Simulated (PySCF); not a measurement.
# C7H12B+: a tour of settings, part 3 of 3

PySCF 2.14.0. Atoms count from 0. Earlier steps stand in the parts before.

## Step 6: Indirect couplings: B3LYP/3-21G

The job: settings as JSON, then the geometry in Å.

```
{"job": {"kind": "j", "xc": "B3LYP", "basis": "3-21G", "grid": 4, "scf": {"aux": "def2-qzvpp-jkfit"}}, "charge": 1, "multiplicity": 1}
C     -2.709966    -1.334763     0.458228
B     -2.019103    -0.125970    -0.279126
C     -2.869218     0.912660    -1.097237
C     -0.542191     0.009782    -0.181710
C      0.685671     0.080051    -0.077111
C      2.038053     0.154042     0.026998
C      2.652630     0.957141     1.089820
C      2.883931    -0.571150    -0.926124
H     -2.062646    -1.885729     1.132437
H     -3.583523    -0.991194     1.007856
H     -3.080838    -2.029545    -0.295095
H     -2.431652     1.120684    -2.071089
H     -3.898485     0.598143    -1.236000
H     -2.881002     1.862852    -0.562852
H      3.647019     0.592909     1.341785
H      2.023779     1.022817     1.976065
H      2.773813     1.980631     0.717454
H      2.347803    -0.869822    -1.824162
H      3.248039    -1.481483    -0.436714
H      3.772735     0.008622    -1.176159
```

Level: B3LYP/3-21G indirect spin-spin coupling, non-relativistic, gas phase.

The log of the run:

```text
final grid: 416856 points
cycle   1  E = -296.8127971544  dE =  9.103e-01  |g| = 5.370e-01  |ddm| = 4.404e+00
cycle   2  E = -296.4607848353  dE =  3.520e-01  |g| = 1.170e+00  |ddm| = 1.851e+00
cycle   3  E = -296.8811933962  dE = -4.204e-01  |g| = 2.105e-01  |ddm| = 1.424e+00
cycle   4  E = -296.8921045982  dE = -1.091e-02  |g| = 1.122e-01  |ddm| = 3.154e-01
cycle   5  E = -296.8949375239  dE = -2.833e-03  |g| = 4.576e-02  |ddm| = 1.489e-01
cycle   6  E = -296.8955069920  dE = -5.695e-04  |g| = 6.437e-03  |ddm| = 5.002e-02
cycle   7  E = -296.8955188956  dE = -1.190e-05  |g| = 1.850e-03  |ddm| = 7.252e-03
cycle   8  E = -296.8955199435  dE = -1.048e-06  |g| = 4.189e-04  |ddm| = 2.873e-03
cycle   9  E = -296.8955199926  dE = -4.906e-08  |g| = 2.510e-04  |ddm| = 8.064e-04
cycle  10  E = -296.8955200100  dE = -1.740e-08  |g| = 3.249e-05  |ddm| = 3.061e-04
cycle  11  E = -296.8955200103  dE = -2.976e-10  |g| = 1.889e-05  |ddm| = 9.035e-05
converged SCF energy = -296.8955200103

Indirect spin-spin couplings (Hz)
  i      j    bonds     total        FC       PSO       DSO        SD
  0 C    1 B    1     38.784    40.038    -1.482     0.206     0.022
  0 C    2 C    2     -0.769    -0.750    -0.008    -0.011         -
  0 C    3 C    2      3.187     3.139     0.028     0.019         -
  0 C    4 C    3     -0.137    -0.012    -0.092    -0.033         -
  0 C    5 C    4      1.703     1.632     0.096    -0.024         -
  0 C    6 C    5     -0.356    -0.364     0.028    -0.021         -
  0 C    7 C    5     -0.380    -0.384     0.024    -0.019         -
  0 C    8 H    1    100.896    99.075     1.200     0.621         -
  0 C    9 H    1    102.198   100.373     1.195     0.630         -
  0 C   10 H    1     97.922    95.988     1.291     0.643         -
  0 C   11 H    3      1.950     2.139     0.113    -0.302         -
  0 C   12 H    3      5.081     5.095    -0.059     0.045         -
  0 C   13 H    3     -0.042     0.072     0.108    -0.222         -
  0 C   14 H    6      0.364     0.429     0.055    -0.119         -
  0 C   15 H    6      0.553     0.564    -0.005    -0.006         -
  0 C   16 H    6      2.185     2.255     0.044    -0.114         -
  0 C   17 H    6      0.176     0.188     0.015    -0.027         -
  0 C   18 H    6      2.089     2.127     0.013    -0.051         -
  0 C   19 H    6      0.934     1.021     0.058    -0.145         -
  1 B    2 C    1     40.293    41.525    -1.476     0.204     0.039
  1 B    3 C    1     64.084    65.514    -1.831     0.238     0.163
  1 B    4 C    2      9.573     9.304     0.187    -0.113     0.194
  1 B    5 C    3     -0.614    -1.174     0.335    -0.060     0.285
  1 B    8 H    2     -3.886    -3.285    -0.358    -0.256     0.013
  1 B    9 H    2     -2.209    -1.992    -0.180    -0.155     0.118
  1 B   10 H    2     -1.317    -1.381    -0.013    -0.110     0.187
  1 B   11 H    2     -2.560    -2.268    -0.161    -0.198     0.067
  1 B   12 H    2     -3.562    -3.028    -0.384    -0.216     0.067
  1 B   13 H    2     -1.445    -1.494     0.013    -0.131     0.166
  1 B   14 H    5     -0.478    -0.316     0.072    -0.233    -0.001
  1 B   15 H    5     -0.402    -0.337    -0.029    -0.035    -0.001
  1 B   16 H    5     -1.553    -1.420     0.010    -0.136    -0.007
  1 B   17 H    5     -0.184    -0.134    -0.032    -0.021     0.003
  1 B   18 H    5     -1.522    -1.379     0.019    -0.155    -0.008
  1 B   19 H    5     -0.772    -0.608     0.063    -0.224    -0.003
  2 C    3 C    2      2.619     2.625    -0.020     0.015         -
  2 C    4 C    3      0.017     0.142    -0.088    -0.037         -
  2 C    5 C    4      1.369     1.285     0.110    -0.026         -
  2 C    6 C    5     -0.280    -0.285     0.025    -0.021         -
  2 C    7 C    5     -0.289    -0.297     0.029    -0.021         -
  2 C    8 H    3      4.901     5.148     0.115    -0.362         -
  2 C    9 H    3      2.313     2.338    -0.019    -0.006         -
  2 C   10 H    3      0.506     0.542     0.038    -0.074         -
  2 C   11 H    1     97.507    95.559     1.314     0.633         -
  2 C   12 H    1    107.029   105.280     1.135     0.614         -
  2 C   13 H    1     95.141    93.107     1.387     0.647         -
  2 C   14 H    6      0.362     0.445     0.061    -0.145         -
  2 C   15 H    6      0.366     0.388     0.023    -0.045         -
  2 C   16 H    6      1.708     1.744     0.008    -0.044         -
  2 C   17 H    6      0.178     0.189     0.002    -0.013         -
  2 C   18 H    6      1.683     1.759     0.046    -0.122         -
  2 C   19 H    6      0.609     0.670     0.050    -0.112         -
  3 C    4 C    1     89.556    89.948    -0.550     0.159         -
  3 C    5 C    2      3.376     4.230    -0.738    -0.116         -
  3 C    6 C    3      0.960     1.393    -0.376    -0.057         -
  3 C    7 C    3      1.034     1.457    -0.367    -0.056         -
  3 C    8 H    3      3.193     2.936     0.090     0.167         -
  3 C    9 H    3      2.272     2.392     0.121    -0.241         -
  3 C   10 H    3     -0.305    -0.163     0.011    -0.152         -
  3 C   11 H    3      0.808     0.734    -0.016     0.090         -
  3 C   12 H    3      6.337     6.407     0.240    -0.310         -
  3 C   13 H    3     -0.980    -0.926    -0.068     0.013         -
  3 C   14 H    4      0.919     1.310    -0.054    -0.337         -
  3 C   15 H    4      0.585     0.706    -0.070    -0.051         -
  3 C   16 H    4      2.995     3.080     0.107    -0.192         -
  3 C   18 H    4      2.935     3.055     0.108    -0.228         -
  3 C   19 H    4      1.490     1.820    -0.009    -0.321         -
  4 C    5 C    1     62.039    66.384    -4.595     0.250         -
  4 C    6 C    2     -0.883    -0.774    -0.102    -0.007         -
  4 C    7 C    2     -0.883    -0.770    -0.106    -0.006         -
  4 C    8 H    4      0.193     0.235    -0.061     0.019         -
  4 C    9 H    4      0.645     0.784     0.095    -0.234         -
  4 C   10 H    4      0.898     0.981     0.102    -0.185         -
  4 C   11 H    4      0.595     0.618     0.030    -0.053         -
  4 C   12 H    4      0.426     0.627     0.070    -0.271         -
  4 C   13 H    4      0.937     0.965     0.072    -0.100         -
  4 C   14 H    3      5.031     5.261     0.183    -0.414         -
  4 C   15 H    3      3.054     3.056    -0.140     0.138         -
  4 C   16 H    3      0.726     0.896    -0.048    -0.122         -
  4 C   17 H    3      3.524     3.498    -0.139     0.165         -
  4 C   18 H    3      0.960     1.159    -0.005    -0.194         -
  4 C   19 H    3      4.125     4.360     0.149    -0.383         -
  5 C    6 C    1     30.535    33.020    -2.695     0.210         -
  5 C    7 C    1     30.498    33.035    -2.747     0.210         -
  5 C    8 H    5     -0.324    -0.295    -0.020    -0.009         -
  5 C   10 H    5     -0.268    -0.154     0.011    -0.125         -
  5 C   11 H    5     -0.353    -0.285    -0.020    -0.049         -
  5 C   13 H    5     -0.436    -0.348    -0.012    -0.077         -
  5 C   14 H    2     -4.013    -3.280    -0.591    -0.141         -
  5 C   15 H    2     -4.252    -3.543    -0.550    -0.159         -
  5 C   16 H    2     -3.685    -3.756     0.134    -0.063         -
  5 C   17 H    2     -4.424    -3.575    -0.677    -0.171         -
  5 C   18 H    2     -3.663    -3.688     0.090    -0.065         -
  5 C   19 H    2     -3.907    -3.337    -0.444    -0.126         -
  6 C    7 C    2     -0.134     0.141    -0.246    -0.029         -
  6 C   10 H    6      0.242     0.329     0.046    -0.133         -
  6 C   11 H    6      0.150     0.195     0.029    -0.074         -
  6 C   13 H    6      0.314     0.352    -0.007    -0.032         -
  6 C   14 H    1    109.647   108.007     0.933     0.707         -
  6 C   15 H    1    108.409   106.778     0.929     0.703         -
  6 C   16 H    1    102.891   101.047     1.112     0.731         -
  6 C   17 H    3      5.147     5.471     0.140    -0.464         -
  6 C   18 H    3      0.387     0.494     0.039    -0.146         -
  6 C   19 H    3      2.434     2.502    -0.083     0.015         -
  7 C   10 H    6      0.254     0.305     0.018    -0.069         -
  7 C   11 H    6      0.191     0.220    -0.007    -0.023         -
  7 C   13 H    6      0.310     0.372     0.041    -0.103         -
  7 C   14 H    3      3.249     3.309    -0.101     0.041         -
  7 C   15 H    3      4.319     4.626     0.137    -0.444         -
  7 C   16 H    3      0.200     0.336     0.074    -0.210         -
  7 C   17 H    1    109.612   108.020     0.891     0.701         -
  7 C   18 H    1    103.472   101.648     1.092     0.732         -
  7 C   19 H    1    108.095   106.421     0.961     0.713         -
  8 H    9 H    2    -11.835   -10.278     1.108    -2.665         -
  8 H   10 H    2    -14.461   -13.018     1.116    -2.560         -
  8 H   11 H    4     -0.947    -0.077     0.580    -1.450         -
  8 H   12 H    4     -0.643     0.201     0.564    -1.407         -
  8 H   14 H    7     -0.226    -0.059     0.090    -0.257         -
  8 H   16 H    7     -0.617    -0.370     0.151    -0.398         -
  8 H   18 H    7     -0.326    -0.357    -0.077     0.107         -
  8 H   19 H    7     -0.458    -0.151     0.193    -0.500         -
  9 H   10 H    2    -17.316   -16.039     1.115    -2.392         -
  9 H   11 H    4      1.198     2.035     0.564    -1.401         -
  9 H   12 H    4      0.399     0.013    -0.345     0.731         -
  9 H   13 H    4      0.405     0.569     0.062    -0.225         -
  9 H   17 H    7     -0.331    -0.022     0.180    -0.489         -
  9 H   18 H    7     -0.270     0.041     0.173    -0.484         -
 10 H   11 H    4      0.902     1.334     0.248    -0.679         -
 10 H   13 H    4      2.819     3.637     0.568    -1.386         -
 10 H   14 H    7     -0.477    -0.130     0.211    -0.558         -
 10 H   15 H    7     -0.190     0.077     0.144    -0.411         -
 10 H   18 H    7      0.238     0.395     0.053    -0.210         -
 10 H   19 H    7     -0.515    -0.181     0.203    -0.536         -
 11 H   12 H    2    -11.626   -10.072     1.110    -2.663         -
 11 H   13 H    2    -17.791   -16.553     1.147    -2.384         -
 11 H   14 H    7     -0.244     0.082     0.203    -0.529         -
 11 H   15 H    7     -0.258    -0.067     0.103    -0.294         -
 11 H   16 H    7     -0.320    -0.244    -0.005    -0.071         -
 11 H   18 H    7     -0.525    -0.278     0.143    -0.390         -
 12 H   13 H    2    -14.451   -13.004     1.108    -2.555         -
 12 H   14 H    7     -0.256     0.138     0.259    -0.653         -
 12 H   15 H    7     -0.283    -0.003     0.163    -0.443         -
 12 H   16 H    7     -0.225     0.083     0.174    -0.483         -
 12 H   17 H    7     -0.192     0.021     0.112    -0.325         -
 12 H   18 H    7     -0.232     0.111     0.211    -0.554         -
 12 H   19 H    7     -0.292     0.069     0.225    -0.585         -
 13 H   14 H    7     -0.402    -0.103     0.181    -0.480         -
 13 H   17 H    7     -0.184     0.002     0.091    -0.278         -
 13 H   18 H    7     -0.273     0.067     0.208    -0.547         -
 13 H   19 H    7     -0.434    -0.163     0.152    -0.423         -
 14 H   15 H    2     -9.427    -7.813     1.096    -2.710         -
 14 H   16 H    2    -19.818   -18.575     1.081    -2.324         -
 14 H   17 H    4     -0.155     0.851     0.685    -1.691         -
 14 H   19 H    4      0.156    -0.258    -0.426     0.840         -
 15 H   16 H    2    -20.389   -19.202     1.093    -2.280         -
 15 H   17 H    4     -1.538    -0.483     0.735    -1.791         -
 15 H   19 H    4      0.384     1.393     0.693    -1.702         -
 16 H   18 H    4      2.213     3.113     0.683    -1.583         -
 17 H   18 H    2    -17.702   -16.404     1.087    -2.385         -
 17 H   19 H    2     -9.863    -8.262     1.096    -2.697         -
 18 H   19 H    2    -21.949   -20.805     1.085    -2.229         -
```

Wall time 28 s (1 thread of Arm Neoverse V1, shared host); peak memory 0.76 GiB.

This basis has no tight s functions, so the Fermi-contact terms are rough.

In short: J(C6,H14) 107.0 Hz, J(C0,H8) 100.1 Hz, J(C3,C4) 89.6 Hz (means over like pairs).

## Step 7: Side by side: spin-spin couplings

Couplings (Hz), each a mean over the pairs like the one named, with basis size and wall time:

```tsv
run	C6–H14	C3–C4	C0–H8	B1–C3	C4–C5	C0–B1	C5–C6	functions	time
LC-wPBE/3-21G	102.4	94.7	93.9	66.0	62.3	39.7	29.1	96	26 s
B3LYP/3-21G	107.0	89.6	100.1	64.1	62.0	39.5	30.5	96	28 s
```

## Step 8: What came out

The summary covers parts 1 to 3.

| quantity | value |
| --- | --- |
| largest coupling of the table (LC-wPBE/3-21G) | 1J(C,H) C6–H14, 102.4 Hz |
| lowest singlet (PBE0/def2-SVPD) | 3.39 eV (366 nm), f = 0.000 |
| brightest single state of those computed | state 15, 7.06 eV, f = 1.416 |
| lowest triplet | 2.77 eV |
| 13C shifts against TMS (wB97X-D/6-31G, means over atoms taken as alike) | 234.6, 228.0, 140.0, 39.3, 15.7 ppm |
| 1H shifts against TMS (wB97X-D/6-31G, means over atoms taken as alike) | 3.81, 1.92 ppm |
| shieldings of B (wB97X-D/6-31G) | B1 50.1 ppm |
| range of J(C6,H14), mean over like pairs | 102.4 to 107.0 Hz |
| property runs in this session | 5, of which 0 failed and 1 gave unsound results |

What this shows: Single values in the summary come from the first run of each kind that ended normally (LC-wPBE/3-21G; wB97X-D/6-31G; PBE0/def2-SVPD), which need not be the best level. Of the pairs tabulated at LC-wPBE/3-21G, C6–H14 (mean over like pairs) couples most strongly (102.4 Hz; Fermi contact 100.7 Hz). The lowest singlet, at 3.39 eV, is HOMO−1→LUMO 0.98 and is dark; of the 25 states computed, the strongest absorption comes from state 15 at 7.06 eV. The lowest triplet lies 0.62 eV below the lowest singlet. At PBE0/def2-SVPD, counted by nearest atom on the grid, the HOMO lies on B1 21 %; C0, C2 about 17 % each, the LUMO on C5 39 %; C3 29 %. At wB97X-D/6-31G: The largest span, 362 ppm, is at C5, where the paramagnetic term is -295 ppm. The coupling C6–H14, as a mean over pairs of its kind, runs from 102.4 Hz (LC-wPBE/3-21G) to 107.0 Hz (B3LYP/3-21G). Couplings from bases without tight functions are rough.
